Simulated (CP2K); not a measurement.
**AM1 run of C6H10O4 (diethyl oxalate)**

Aim: the vertical electron affinity of C6H10O4 (diethyl oxalate) at AM1, from 2 runs. 

Program for the calculation: CP2K 2026.2.

3 further runs of the same task are left out: 3 set aside as unsound or not needed.

### 1 The system as given

C6H10O4: 20 atoms, total charge 0, spin state singlet. SMILES: `CCOC(=O)C(=O)OCC`. Geometry: relaxed at GFN2-xTB. This is one conformer, not always the lowest.

Some bond lengths: C1–C2 1.522 Å, C2–O3 1.432 Å, O3–C4 1.321 Å, C4–O5 1.202 Å, C4–C6 1.544 Å, C6–O7 1.202 Å, C6–O8 1.321 Å, O8–C9 1.432 Å, C9–C10 1.522 Å, C1–H11 1.087 Å, C1–H12 1.086 Å, C1–H13 1.087 Å, C2–H14 1.095 Å, C2–H15 1.091 Å, C9–H16 1.091 Å, C9–H17 1.095 Å. Some angles: C1–C2–O3 111.3°, C2–O3–C4 117.3°, O3–C4–O5 126.1°, O3–C4–C6 110.1°, O5–C4–C6 123.8°, C4–C6–O7 123.8°, C4–C6–O8 110.0°, O7–C6–O8 126.1°, C6–O8–C9 117.3°, O8–C9–C10 111.3°.

### 2 Energy and forces at AM1

File mol.inp:

```
&GLOBAL
 PROJECT mol
 RUN_TYPE ENERGY_FORCE
 PRINT_LEVEL MEDIUM
&END GLOBAL
&FORCE_EVAL
 METHOD QS
 &DFT
  CHARGE 0
  MULTIPLICITY 1
  &QS
   METHOD AM1
   EPS_DEFAULT 1.0E-10
   &SE
    &COULOMB
     CUTOFF [angstrom] 50
     RC_RANGE [angstrom] 0
    &END COULOMB
    &EXCHANGE
     CUTOFF [angstrom] 50
     RC_RANGE [angstrom] 0
    &END EXCHANGE
   &END SE
  &END QS
  &POISSON
   PERIODIC NONE
   POISSON_SOLVER ANALYTIC
  &END POISSON
  &SCF
   SCF_GUESS ATOMIC
   EPS_SCF 1.0E-06
   MAX_SCF 30
   &OT ON
    MINIMIZER DIIS
    PRECONDITIONER FULL_ALL
   &END OT
   &OUTER_SCF
    EPS_SCF 1.0E-06
    MAX_SCF 8
   &END OUTER_SCF
  &END SCF
  &PRINT
   &MOMENTS
    PERIODIC F
    REFERENCE COM
    MAX_MOMENT 1
   &END MOMENTS
   &MO_CUBES
    NLUMO 1
    NHOMO -1
    WRITE_CUBE F
   &END MO_CUBES
   &HIRSHFELD OFF
   &END HIRSHFELD
  &END PRINT
 &END DFT
 &SUBSYS
  &CELL
   ABC [angstrom] 13.3 11 15.3
   PERIODIC NONE
  &END CELL
  &COORD
   C      4.742390     4.667915    10.529760
   C      5.276580     6.084945    10.381940
   O      6.336940     6.143335     9.421220
   C      5.996020     6.234345     8.148720
   O      4.875570     6.285035     7.716880
   C      7.260280     6.289245     7.264510
   O      8.378920     6.347905     7.699970
   O      6.920650     6.279635     5.988440
   C      7.980140     6.330765     5.026420
   C      8.565750     4.949075     4.774910
   H      5.549320     3.988125    10.791610
   H      3.989140     4.644195    11.311930
   H      4.290960     4.340275     9.596620
   H      4.476300     6.762205    10.066240
   H      5.723210     6.438085    11.312990
   H      7.518550     6.734595     4.123690
   H      8.755840     7.011875     5.391330
   H      7.782000     4.259325     4.471820
   H      9.310860     5.009425     3.987010
   H      9.038990     4.573595     5.678790
  &END COORD
 &END SUBSYS
 &PRINT
  &FORCES ON
  &END FORCES
 &END PRINT
&END FORCE_EVAL
```

The run is started by

```
$ OMP_NUM_THREADS=1 cp2k.psmp mol.inp > mol.out
```

Output (excerpt; [...] marks lines left out):

```text
CP2K| version string:                                       CP2K version 2026.2
[...]
 GLOBAL| Method name                                                        CP2K
[...]
 GLOBAL| Run type                                                   ENERGY_FORCE
[...]
                             - Atoms:                                         20
[...]
                             - Spherical basis functions:                     50
[...]
 Number of electrons:                                                         58
[...]
     1 OT DIIS     0.15E+00    0.0     0.29277632       -66.1375971153 -6.61E+01
[...]
     9 OT DIIS     0.15E+00    0.0     0.00000087       -80.3972884732 -3.14E-09
  *** SCF run converged in     9 steps ***
  Core-core repulsion energy [eV]:                           7394.09998960474877
  Core Hamiltonian energy [eV]:                             -3519.94247585656103
  Two-electron integral energy [eV]:                       -12123.75798283937365
  Electronic energy [eV]:                                   -9581.82146727624786
  Total energy [eV]:                                        -2187.72147767149954
  Atomic reference energy [eV]:                              2180.64451483781568
  Heat of formation [kcal/mol]:                              -163.19865286093182
[...]
 SE_DIPOLE| Moment [Debye]         -0.00599868       0.42471352       0.01667108
 SE_DIPOLE| Derivative [a.u.]       0.00000000       0.00000000       0.00000000
 *** WARNING in qs_scf_post_se.F:140 :: Printing of MO cube files not ***
 *** implemented for Semi-Empirical method.                           ***
 ENERGY| Total FORCE_EVAL ( QS ) energy [hartree]            -80.397288473421781
 FORCES| Atomic forces [hartree/bohr]
 FORCES|   Atom     x               y               z               |f|
 FORCES|      1  1.10797280E-02  2.13857772E-02 -3.63235183E-03   2.43578698E-02
 FORCES|      2 -9.99409401E-03 -1.94664992E-02 -2.45811088E-03   2.20197369E-02
 FORCES|      3  1.29851344E-02 -5.15140233E-03  4.17042897E-02   4.39817967E-02
 FORCES|      4  5.51030773E-02  1.75069322E-03 -4.34390505E-02   7.01880700E-02
 FORCES|      5 -5.85659678E-02  1.76734272E-03 -1.15553410E-02   5.97212022E-02
 FORCES|      6 -5.50255606E-02 -3.38061912E-03  4.33245795E-02   7.01160474E-02
 FORCES|      7  5.84798896E-02  2.99539921E-03  1.17148199E-02   5.97168896E-02
 FORCES|      8 -1.28989105E-02 -2.56378708E-03 -4.19730096E-02   4.39850933E-02
 FORCES|      9  1.07722491E-02 -1.92279475E-02  1.12953423E-03   2.20687826E-02
 FORCES|     10 -1.19242470E-02  2.06286407E-02  5.20904197E-03   2.43898053E-02
 FORCES|     11  1.61384128E-02 -1.34063906E-02  4.96493009E-03   2.15599213E-02
 FORCES|     12 -1.49765778E-02  6.81858763E-04  1.61878432E-02   2.20637504E-02
 FORCES|     13 -8.61381704E-03 -6.27805727E-03 -1.92389177E-02   2.19942675E-02
[...]
```

Run time: 0.64 s. Hardware: 1 thread of Arm Neoverse V1, shared host.

### 3 The doublet anion, same level

mol.inp: that of step 2 with these lines changed.

```diff
@@ -5,7 +5,9 @@
 &END GLOBAL
+
 &FORCE_EVAL
- METHOD QS
+ METHOD Quickstep
  &DFT
-  CHARGE 0
-  MULTIPLICITY 1
+  CHARGE -1
+  MULTIPLICITY 2
+  LSD T
   &QS
@@ -31,11 +33,10 @@
    EPS_SCF 1.0E-06
-   MAX_SCF 30
-   &OT ON
-    MINIMIZER DIIS
-    PRECONDITIONER FULL_ALL
-   &END OT
-   &OUTER_SCF
-    EPS_SCF 1.0E-06
-    MAX_SCF 8
-   &END OUTER_SCF
+   MAX_SCF 150
+   &DIAGONALIZATION
+    ALGORITHM STANDARD
+   &END DIAGONALIZATION
+   &MIXING
+    METHOD DIRECT_P_MIXING
+    ALPHA 0.4
+   &END MIXING
   &END SCF
@@ -47,7 +48,11 @@
    &END MOMENTS
-   &MO_CUBES
-    NLUMO 1
-    NHOMO -1
-    WRITE_CUBE F
-   &END MO_CUBES
+   &MO ON
+    ENERGIES T
+    OCCUPATION_NUMBERS T
+    NDIGITS 6
+    &EACH
+     QS_SCF 0
+    &END EACH
+    ADD_LAST NUMERIC
+   &END MO
    &HIRSHFELD OFF
```

The run is started by

```
$ OMP_NUM_THREADS=1 cp2k.psmp -i mol.inp -o mol.out
```

Output (excerpt; [...] marks lines left out):

```text
CP2K| version string:                                       CP2K version 2026.2
[...]
 GLOBAL| Method name                                                        CP2K
[...]
 GLOBAL| Run type                                                   ENERGY_FORCE
[...]
                             - Atoms:                                         20
[...]
                             - Spherical basis functions:                     50
[...]
 Number of electrons:                                                         30
[...]
     1 P_Mix/Diag. 0.40E+00    0.0     0.36687931       -64.6312723412 -6.46E+01
[...]
    36 DIIS/Diag.  0.39E-06    0.0     0.00000066       -80.4002400779 -7.39E-12
  *** SCF run converged in    36 steps ***
  Core-core repulsion energy [eV]:                           7394.09998960474877
  Core Hamiltonian energy [eV]:                             -3558.95477407448425
  Two-electron integral energy [eV]:                       -12045.89402089920986
  Electronic energy [eV]:                                   -9581.90178452409054
  Total energy [eV]:                                        -2187.80179491934132
  Atomic reference energy [eV]:                              2180.64451483781568
  Heat of formation [kcal/mol]:                              -165.05081274326196
[...]
 SE_DIPOLE| Moment [Debye]         -0.02156631       1.30771836       0.04878640
 SE_DIPOLE| Derivative [a.u.]       0.00000000       0.00000000       0.00000000
 ENERGY| Total FORCE_EVAL ( QS ) energy [hartree]            -80.400240077907881
[...]
```

Run time: 0.4 s. Hardware: 1 thread of Arm Neoverse V1, shared host.

### 4 Results

Level: AM1.

```
                                                  quantity            value
                             singlet C6H10O4: total energy     -80.39729 Eh
                            singlet C6H10O4: dipole moment           0.43 D
singlet C6H10O4: heat of formation at this unrelaxed shape  -163.2 kcal/mol
                 singlet C6H10O4: largest force on an atom       3.609 eV/Å
                               doublet anion: total energy     -80.40024 Eh
         doublet anion: HOMO energy (highest over α and β)         -0.90 eV
  doublet anion: heat of formation at this unrelaxed shape  -165.1 kcal/mol
                   doublet anion: largest force on an atom       4.165 eV/Å
         vertical electron affinity (to the doublet anion)         0.080 eV
```

What this shows: At fixed nuclei the extra electron is bound by 0.08 eV (1.9 kcal/mol). The largest force (singlet C6H10O4) is 3.61 eV/Å: the shape isn't a stationary point for this species at this level. A minimal valence basis can't be trusted even for the sign of an electron affinity.
